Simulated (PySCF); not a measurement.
# CH₅F₂PSi: core binding energies at several levels of theory, part 3 of 3

PySCF 2.14.0. Atoms count from 0.

## Step 9: X-ray photoelectron lines: SCAN, X2C

What the job is given:

```
{"job": {"kind": "xps", "basis": "def2-TZVP"}, "charge": 0, "multiplicity": 1}
F     -0.822101    -1.612648    -0.981984
C     -1.330893    -0.645456    -0.169067
F     -1.579091    -1.202475     1.043599
Si    -0.036121     0.768961     0.010451
P      1.821630    -0.174070     0.882625
H     -2.298637    -0.324319    -0.598717
H      0.147194     1.387699    -1.337095
H     -0.581540     1.786995     0.955302
H      2.074544    -0.922387    -0.308349
H      2.653385     0.917453     0.479927
```

With the program's defaults for keys left out, this is: delta-SCF UKS SCAN, def2-TZVP on the ionised atom, pcseg-1 elsewhere, spin-free X2C.

The log of the run:

```text
ground state, core basis on atom 0 (F), 120 functions
  cycle   1  E = -872.97179133  |g| = 6.41e-01
  cycle   2  E = -872.83283077  |g| = 1.14e+00
  cycle   3  E = -873.03720505  |g| = 6.27e-02
  cycle   4  E = -873.03780915  |g| = 3.62e-02
  cycle   5  E = -873.03809740  |g| = 1.13e-02
  cycle   6  E = -873.03811733  |g| = 3.49e-03
  cycle   7  E = -873.03811944  |g| = 6.55e-04
  cycle   8  E = -873.03811988  |g| = 1.72e-04
  E(ground) = -873.08753202 Eh
hole in F 1s of atom 0
  cycle   1  E = -846.66871945  |g| = 2.46e+00
  cycle   2  E = -845.01354873  |g| = 2.28e+00
  cycle   3  E = -846.58993152  |g| = 1.19e+00
  cycle   4  E = -847.50197145  |g| = 3.02e-01
  cycle   5  E = -847.51947695  |g| = 1.81e-01
  cycle   6  E = -847.53028422  |g| = 8.24e-02
  cycle   7  E = -847.53263995  |g| = 8.91e-03
  cycle   8  E = -847.53267476  |g| = 4.49e-03
  cycle   9  E = -847.53269079  |g| = 6.45e-04
  cycle  10  E = -847.53269111  |g| = 3.29e-04
  E(ion) = -847.58864509 Eh   <S^2> = 0.7566   hole on atom = 1.000   binding energy = 693.860 eV
ground state, core basis on atom 1 (C), 120 functions
  cycle   1  E = -873.00492993  |g| = 8.39e-02
  cycle   2  E = -873.00266513  |g| = 1.45e-01
  cycle   3  E = -873.00597104  |g| = 8.78e-03
  cycle   4  E = -873.00598302  |g| = 3.05e-03
  cycle   5  E = -873.00598717  |g| = 9.39e-04
  cycle   6  E = -873.00598873  |g| = 3.09e-04
  E(ground) = -873.05319159 Eh
hole in C 1s of atom 1
  cycle   1  E = -861.60876325  |g| = 1.46e+00
  cycle   2  E = -855.69832215  |g| = 3.03e+00
  cycle   3  E = -861.73474644  |g| = 9.05e-01
  cycle   4  E = -862.04354033  |g| = 5.35e-01
  cycle   5  E = -862.13803935  |g| = 1.71e-01
  cycle   6  E = -862.14695923  |g| = 5.25e-02
  cycle   7  E = -862.14886911  |g| = 1.17e-02
  cycle   8  E = -862.14896651  |g| = 5.98e-03
  cycle   9  E = -862.14898128  |g| = 3.38e-03
  cycle  10  E = -862.14898601  |g| = 1.24e-03
  cycle  11  E = -862.14898831  |g| = 4.45e-04
  E(ion) = -862.19764337 Eh   <S^2> = 0.7702   hole on atom = 1.000   binding energy = 295.395 eV
ground state, core basis on atom 3 (Si), 122 functions
  cycle   1  E = -873.02591850  |g| = 4.05e-02
  cycle   2  E = -873.02585475  |g| = 3.44e-02
  cycle   3  E = -873.02609287  |g| = 1.23e-02
  cycle   4  E = -873.02612754  |g| = 2.46e-03
  cycle   5  E = -873.02612825  |g| = 4.35e-04
  E(ground) = -873.03237872 Eh
hole in Si 1s of atom 3
  cycle   1  E = -804.06143438  |g| = 2.95e+00
  cycle   2  E = -803.89759948  |g| = 1.81e+00
  cycle   3  E = -804.51415848  |g| = 8.33e-01
  cycle   4  E = -804.97878331  |g| = 2.42e-01
  cycle   5  E = -805.00038713  |g| = 1.26e-01
  cycle   6  E = -805.00671290  |g| = 2.64e-02
  cycle   7  E = -805.00707351  |g| = 7.67e-03
  cycle   8  E = -805.00711456  |g| = 3.15e-03
  cycle   9  E = -805.00711835  |g| = 1.09e-03
  cycle  10  E = -805.00711808  |g| = 7.37e-04
  cycle  11  E = -805.00712036  |g| = 2.52e-04
  E(ion) = -805.02259552 Eh   <S^2> = 0.7527   hole on atom = 1.000   binding energy = 1850.640 eV
hole in Si 2p of atom 3
  cycle   1  E = -868.73472218  |g| = 1.19e+00
  cycle   2  E = -868.40165363  |g| = 1.16e+00
  cycle   3  E = -868.95015274  |g| = 4.11e-01
  cycle   4  E = -869.05442071  |g| = 1.21e-01
  cycle   5  E = -869.05822856  |g| = 6.33e-02
  cycle   6  E = -869.06014933  |g| = 1.17e-02
  cycle   7  E = -869.06022787  |g| = 2.92e-03
  cycle   8  E = -869.06023357  |g| = 1.36e-03
  cycle   9  E = -869.06023581  |g| = 6.43e-04
  cycle  10  E = -869.06023415  |g| = 2.98e-04
  E(ion) = -869.07981334 Eh   <S^2> = 0.7530   hole on atom = 1.003   binding energy = 107.555 eV
  2p3/2 = 107.343 eV   2p1/2 = 107.953 eV
ground state, core basis on atom 4 (P), 122 functions
  cycle   1  E = -873.01657926  |g| = 4.52e-02
  cycle   2  E = -873.01609705  |g| = 5.74e-02
  cycle   3  E = -873.01726789  |g| = 6.62e-03
  cycle   4  E = -873.01727433  |g| = 3.19e-03
  cycle   5  E = -873.01727628  |g| = 5.38e-04
  cycle   6  E = -873.01727707  |g| = 1.47e-04
  E(ground) = -873.03537405 Eh
hole in P 1s of atom 4
  cycle   1  E = -792.83068461  |g| = 3.19e+00
  cycle   2  E = -791.55181316  |g| = 2.05e+00
  cycle   3  E = -789.09643223  |g| = 2.20e+00
  cycle   4  E = -793.78133499  |g| = 3.47e-01
  cycle   5  E = -793.80590942  |g| = 3.09e-01
  cycle   6  E = -793.84778353  |g| = 6.05e-02
  cycle   7  E = -793.84839759  |g| = 3.54e-02
  cycle   8  E = -793.84905492  |g| = 6.16e-03
  cycle   9  E = -793.84907665  |g| = 2.15e-03
  cycle  10  E = -793.84907991  |g| = 1.01e-03
  cycle  11  E = -793.84907927  |g| = 3.41e-04
  E(ion) = -793.86866349 Eh   <S^2> = 0.7518   hole on atom = 1.000   binding energy = 2154.236 eV
hole in P 2p of atom 4
  cycle   1  E = -867.58299667  |g| = 1.32e+00
  cycle   2  E = -866.51569184  |g| = 1.50e+00
  cycle   3  E = -867.74391012  |g| = 5.74e-01
  cycle   4  E = -867.95673223  |g| = 9.45e-02
  cycle   5  E = -867.95918980  |g| = 7.41e-02
  cycle   6  E = -867.96192892  |g| = 2.77e-02
  cycle   7  E = -867.96217105  |g| = 1.04e-02
  cycle   8  E = -867.96221674  |g| = 2.40e-03
  cycle   9  E = -867.96222075  |g| = 1.14e-03
  cycle  10  E = -867.96222182  |g| = 3.58e-04
  E(ion) = -867.99359784 Eh   <S^2> = 0.7536   hole on atom = 1.002   binding energy = 137.194 eV
  2p3/2 = 136.969 eV   2p1/2 = 137.842 eV
```

Run time: 36 s. Hardware: 1 thread of Arm Neoverse N1, shared host; peak memory 0.46 GiB.

Binding energies by hole, beside the orbital energy of the ground state; the difference holds orbital relaxation and, for a density functional, its self-interaction error:

| hole | stands for | environment | ΔSCF (eV; 2p as the shell's mean) | −ε (eV) | ⟨S²⟩ |
| --- | --- | --- | --- | --- | --- |
| F1s on F0 | F0, F2 | fluorine of a CF2 group | 693.86 | 667.2 | 0.757 |
| C1s on C1 | C1 | sp3 CH bonded to 2 F and Si | 295.39 | 277.8 | 0.770 |
| Si1s on Si3 | Si3 | silicon bonded to C, P, 2 H | 1850.64 | 1794.8 | 0.753 |
| Si2p on Si3 | Si3 | silicon bonded to C, P, 2 H | 107.55 | 96.8 | 0.753 |
| P1s on P4 | P4 | phosphorus bonded to Si, 2 H | 2154.24 | 2094.0 | 0.752 |
| P2p on P4 | P4 | phosphorus bonded to Si, 2 H | 137.26 | 126.1 | 0.754 |

Each hole run stands for the others of its class of like atoms.

With the spin-orbit splitting: Si3 2p3/2 107.34, 2p1/2 107.95 eV; P4 2p3/2 136.97, 2p1/2 137.84 eV. The table gives each 2p level as the mean over the whole 2p shell (two parts 2p3/2, one part 2p1/2), which differs a little from the single hole in the log.

## Step 10: Core-electron binding energies: SCAN, non-relativistic

The job, as its differences from that of step 9:

```diff
@@ -1,2 +1,2 @@
-{"job": {"kind": "xps", "basis": "def2-TZVP"}, "charge": 0, "multiplicity": 1}
+{"job": {"kind": "xps", "x2c": false}, "charge": 0, "multiplicity": 1}
 F     -0.822101    -1.612648    -0.981984
```

Method: delta-SCF UKS SCAN, pcX-2 on the ionised atom, pcseg-1 elsewhere, non-relativistic.

The log of the run:

```text
ground state, core basis on atom 0 (F), 134 functions
  cycle   1  E = -871.50439428  |g| = 6.40e-01
  cycle   2  E = -871.37034503  |g| = 1.14e+00
  cycle   3  E = -871.56785607  |g| = 6.28e-02
  cycle   4  E = -871.56837675  |g| = 3.96e-02
  cycle   5  E = -871.56870358  |g| = 1.22e-02
  cycle   6  E = -871.56872392  |g| = 3.82e-03
  cycle   7  E = -871.56872834  |g| = 8.32e-04
  cycle   8  E = -871.56872974  |g| = 1.58e-04
  E(ground) = -871.61880566 Eh
hole in F 1s of atom 0
  cycle   1  E = -845.22434654  |g| = 2.57e+00
  cycle   2  E = -843.53073692  |g| = 2.55e+00
  cycle   3  E = -845.31429109  |g| = 1.10e+00
  cycle   4  E = -846.07679092  |g| = 3.21e-01
  cycle   5  E = -846.09984171  |g| = 1.93e-01
  cycle   6  E = -846.11107440  |g| = 7.90e-02
  cycle   7  E = -846.11326049  |g| = 7.76e-03
  cycle   8  E = -846.11329166  |g| = 3.95e-03
  cycle   9  E = -846.11330187  |g| = 6.16e-04
  cycle  10  E = -846.11330368  |g| = 3.19e-04
  E(ion) = -846.16963228 Eh   <S^2> = 0.7572   hole on atom = 1.000   binding energy = 692.507 eV
ground state, core basis on atom 1 (C), 134 functions
  cycle   1  E = -871.53513954  |g| = 8.68e-02
  cycle   2  E = -871.53312521  |g| = 1.37e-01
  cycle   3  E = -871.53604001  |g| = 1.31e-02
  cycle   4  E = -871.53606007  |g| = 7.27e-03
  cycle   5  E = -871.53607195  |g| = 1.30e-03
  cycle   6  E = -871.53607066  |g| = 3.82e-04
  E(ground) = -871.58350646 Eh
hole in C 1s of atom 1
  cycle   1  E = -860.13974393  |g| = 1.50e+00
  cycle   2  E = -854.08064855  |g| = 3.27e+00
  cycle   3  E = -860.34663146  |g| = 8.46e-01
  cycle   4  E = -860.59763841  |g| = 5.34e-01
  cycle   5  E = -860.68492492  |g| = 1.65e-01
  cycle   6  E = -860.69383354  |g| = 4.56e-02
  cycle   7  E = -860.69517810  |g| = 1.24e-02
  cycle   8  E = -860.69529794  |g| = 4.85e-03
  cycle   9  E = -860.69530978  |g| = 3.18e-03
  cycle  10  E = -860.69531445  |g| = 1.41e-03
  cycle  11  E = -860.69531524  |g| = 4.75e-04
  E(ion) = -860.74461602 Eh   <S^2> = 0.7717   hole on atom = 1.000   binding energy = 294.941 eV
ground state, core basis on atom 3 (Si), 145 functions
  cycle   1  E = -871.56449197  |g| = 2.45e-02
  cycle   2  E = -871.56451608  |g| = 9.01e-03
  cycle   3  E = -871.56452494  |g| = 7.80e-03
  cycle   4  E = -871.56453958  |g| = 1.91e-03
  cycle   5  E = -871.56454150  |g| = 7.05e-04
  cycle   6  E = -871.56454058  |g| = 5.05e-05
  E(ground) = -871.57166667 Eh
hole in Si 1s of atom 3
  cycle   1  E = -802.78623148  |g| = 4.32e+00
  cycle   2  E = -802.65231313  |g| = 2.22e+00
  cycle   3  E = -803.22356125  |g| = 9.69e-01
  cycle   4  E = -803.76857075  |g| = 3.86e-01
  cycle   5  E = -803.83808068  |g| = 1.52e-01
  cycle   6  E = -803.84553553  |g| = 5.24e-02
  cycle   7  E = -803.84675714  |g| = 1.37e-02
  cycle   8  E = -803.84687965  |g| = 5.35e-03
  cycle   9  E = -803.84689326  |g| = 2.13e-03
  cycle  10  E = -803.84689587  |g| = 8.65e-04
  cycle  11  E = -803.84689728  |g| = 3.19e-04
  E(ion) = -803.86204556 Eh   <S^2> = 0.7529   hole on atom = 1.000   binding energy = 1842.473 eV
hole in Si 2p of atom 3
  cycle   1  E = -867.27557049  |g| = 1.23e+00
  cycle   2  E = -866.95368395  |g| = 1.24e+00
  cycle   3  E = -867.51390724  |g| = 3.83e-01
  cycle   4  E = -867.59917996  |g| = 1.32e-01
  cycle   5  E = -867.60436182  |g| = 6.35e-02
  cycle   6  E = -867.60622930  |g| = 1.24e-02
  cycle   7  E = -867.60631207  |g| = 4.34e-03
  cycle   8  E = -867.60632168  |g| = 1.71e-03
  cycle   9  E = -867.60632218  |g| = 6.87e-04
  cycle  10  E = -867.60632241  |g| = 3.82e-04
  E(ion) = -867.62551442 Eh   <S^2> = 0.7534   hole on atom = 1.002   binding energy = 107.380 eV
  2p3/2 = 107.165 eV   2p1/2 = 107.781 eV
ground state, core basis on atom 4 (P), 145 functions
  cycle   1  E = -871.55768291  |g| = 5.18e-02
  cycle   2  E = -871.55736576  |g| = 5.57e-02
  cycle   3  E = -871.55814510  |g| = 6.68e-03
  cycle   4  E = -871.55815787  |g| = 3.47e-03
  cycle   5  E = -871.55816057  |g| = 1.15e-03
  cycle   6  E = -871.55816120  |g| = 1.33e-04
  E(ground) = -871.57648962 Eh
hole in P 1s of atom 4
  cycle   1  E = -791.61605269  |g| = 4.68e+00
  cycle   2  E = -790.42743780  |g| = 2.42e+00
  cycle   3  E = -785.37569401  |g| = 3.00e+00
  cycle   4  E = -792.60911890  |g| = 5.19e-01
  cycle   5  E = -792.69082033  |g| = 3.62e-01
  cycle   6  E = -792.75344800  |g| = 8.51e-02
  cycle   7  E = -792.75488875  |g| = 5.52e-02
  cycle   8  E = -792.75606053  |g| = 5.95e-03
  cycle   9  E = -792.75607489  |g| = 3.08e-03
  cycle  10  E = -792.75607941  |g| = 1.55e-03
  cycle  11  E = -792.75607900  |g| = 4.00e-04
  E(ion) = -792.77461009 Eh   <S^2> = 0.7520   hole on atom = 1.000   binding energy = 2144.308 eV
hole in P 2p of atom 4
  cycle   1  E = -866.12917595  |g| = 1.37e+00
  cycle   2  E = -865.37011871  |g| = 1.49e+00
  cycle   3  E = -866.36651064  |g| = 4.80e-01
  cycle   4  E = -866.51031197  |g| = 1.12e-01
  cycle   5  E = -866.51320537  |g| = 6.62e-02
  cycle   6  E = -866.51506320  |g| = 3.13e-02
  cycle   7  E = -866.51535019  |g| = 1.19e-02
  cycle   8  E = -866.51540704  |g| = 2.59e-03
  cycle   9  E = -866.51541299  |g| = 1.12e-03
  cycle  10  E = -866.51541305  |g| = 4.64e-04
  E(ion) = -866.54600939 Eh   <S^2> = 0.7539   hole on atom = 1.002   binding energy = 136.886 eV
  2p3/2 = 136.656 eV   2p1/2 = 137.535 eV
```

It took 38 s on 1 thread of Arm Neoverse N1, shared host; peak memory 0.47 GiB.

Binding energies by hole, beside the orbital energy of the ground state; the difference holds orbital relaxation and, for a density functional, its self-interaction error:

| hole | stands for | environment | ΔSCF (eV; 2p as the shell's mean) | −ε (eV) | ⟨S²⟩ |
| --- | --- | --- | --- | --- | --- |
| F1s on F0 | F0, F2 | fluorine of a CF2 group | 692.51 | 666.5 | 0.757 |
| C1s on C1 | C1 | sp3 CH bonded to 2 F and Si | 294.94 | 277.8 | 0.772 |
| Si1s on Si3 | Si3 | silicon bonded to C, P, 2 H | 1842.47 | 1789.8 | 0.753 |
| Si2p on Si3 | Si3 | silicon bonded to C, P, 2 H | 107.37 | 96.8 | 0.753 |
| P1s on P4 | P4 | phosphorus bonded to Si, 2 H | 2144.31 | 2087.3 | 0.752 |
| P2p on P4 | P4 | phosphorus bonded to Si, 2 H | 136.95 | 126.0 | 0.754 |

Each hole run stands for the others of its class of like atoms.

With the spin-orbit splitting: Si3 2p3/2 107.17, 2p1/2 107.78 eV; P4 2p3/2 136.66, 2p1/2 137.54 eV. The table gives each 2p level as the mean over the whole 2p shell (two parts 2p3/2, one part 2p1/2), which differs a little from the single hole in the log.

## Step 11: Summary of results

The summary covers parts 1 to 3.

```
                                           quantity                 value
                                        point group                    C1
               rotational constants (main isotopes)  4.36, 1.76, 1.67 GHz
                   F1s binding energies, SCAN/pcX-2          F0 693.15 eV
                   C1s binding energies, SCAN/pcX-2          C1 295.04 eV
                  Si1s binding energies, SCAN/pcX-2        Si3 1846.81 eV
                  Si2p binding energies, SCAN/pcX-2         Si3 107.32 eV
                   P1s binding energies, SCAN/pcX-2         P4 2150.15 eV
                   P2p binding energies, SCAN/pcX-2          P4 136.90 eV
                  F1s binding energies, B3LYP/pcX-2          F0 692.80 eV
                  C1s binding energies, B3LYP/pcX-2          C1 295.05 eV
                 Si1s binding energies, B3LYP/pcX-2        Si3 1845.45 eV
                 Si2p binding energies, B3LYP/pcX-2         Si3 107.25 eV
                  P1s binding energies, B3LYP/pcX-2         P4 2148.41 eV
                  P2p binding energies, B3LYP/pcX-2          P4 136.73 eV
                   F1s binding energies, PBE0/pcX-2          F0 692.23 eV
                   C1s binding energies, PBE0/pcX-2          C1 294.53 eV
                  Si1s binding energies, PBE0/pcX-2        Si3 1844.64 eV
                  Si2p binding energies, PBE0/pcX-2         Si3 106.95 eV
                   P1s binding energies, PBE0/pcX-2         P4 2147.70 eV
                   P2p binding energies, PBE0/pcX-2          P4 136.49 eV
                    F1s binding energies, PBE/pcX-2          F0 691.94 eV
                    C1s binding energies, PBE/pcX-2          C1 293.93 eV
                   Si1s binding energies, PBE/pcX-2        Si3 1843.42 eV
                   Si2p binding energies, PBE/pcX-2         Si3 106.55 eV
                    P1s binding energies, PBE/pcX-2         P4 2146.43 eV
                    P2p binding energies, PBE/pcX-2          P4 136.12 eV
                     F1s binding energies, HF/pcX-2          F0 692.32 eV
                     C1s binding energies, HF/pcX-2          C1 295.29 eV
                    Si1s binding energies, HF/pcX-2        Si3 1847.80 eV
                    Si2p binding energies, HF/pcX-2         Si3 106.86 eV
                     P1s binding energies, HF/pcX-2         P4 2151.11 eV
                     P2p binding energies, HF/pcX-2          P4 136.36 eV
                   F1s binding energies, SCAN/pcX-1          F0 693.27 eV
                   C1s binding energies, SCAN/pcX-1          C1 295.04 eV
                  Si1s binding energies, SCAN/pcX-1        Si3 1846.84 eV
                  Si2p binding energies, SCAN/pcX-1         Si3 107.44 eV
                   P1s binding energies, SCAN/pcX-1         P4 2150.19 eV
                   P2p binding energies, SCAN/pcX-1          P4 137.04 eV
               F1s binding energies, SCAN/def2-TZVP          F0 693.86 eV
               C1s binding energies, SCAN/def2-TZVP          C1 295.39 eV
              Si1s binding energies, SCAN/def2-TZVP        Si3 1850.64 eV
              Si2p binding energies, SCAN/def2-TZVP         Si3 107.55 eV
               P1s binding energies, SCAN/def2-TZVP         P4 2154.24 eV
               P2p binding energies, SCAN/def2-TZVP          P4 137.26 eV
 F1s binding energies, SCAN/pcX-2, non-relativistic          F0 692.51 eV
 C1s binding energies, SCAN/pcX-2, non-relativistic          C1 294.94 eV
Si1s binding energies, SCAN/pcX-2, non-relativistic        Si3 1842.47 eV
Si2p binding energies, SCAN/pcX-2, non-relativistic         Si3 107.37 eV
 P1s binding energies, SCAN/pcX-2, non-relativistic         P4 2144.31 eV
 P2p binding energies, SCAN/pcX-2, non-relativistic          P4 136.95 eV
```

**Reading.** The start of the PBE0/def2-SVP relaxation was shaken at random by about 0.01 Å, so part of the energy gained, and of the first lengths quoted, undoes that. Over 5 steps the energy fell by 0.182 eV; of the close pairs, P4–H8 changed most, 1.358 to 1.429 Å. No frequency check was run at this level, so the end point may be a saddle.
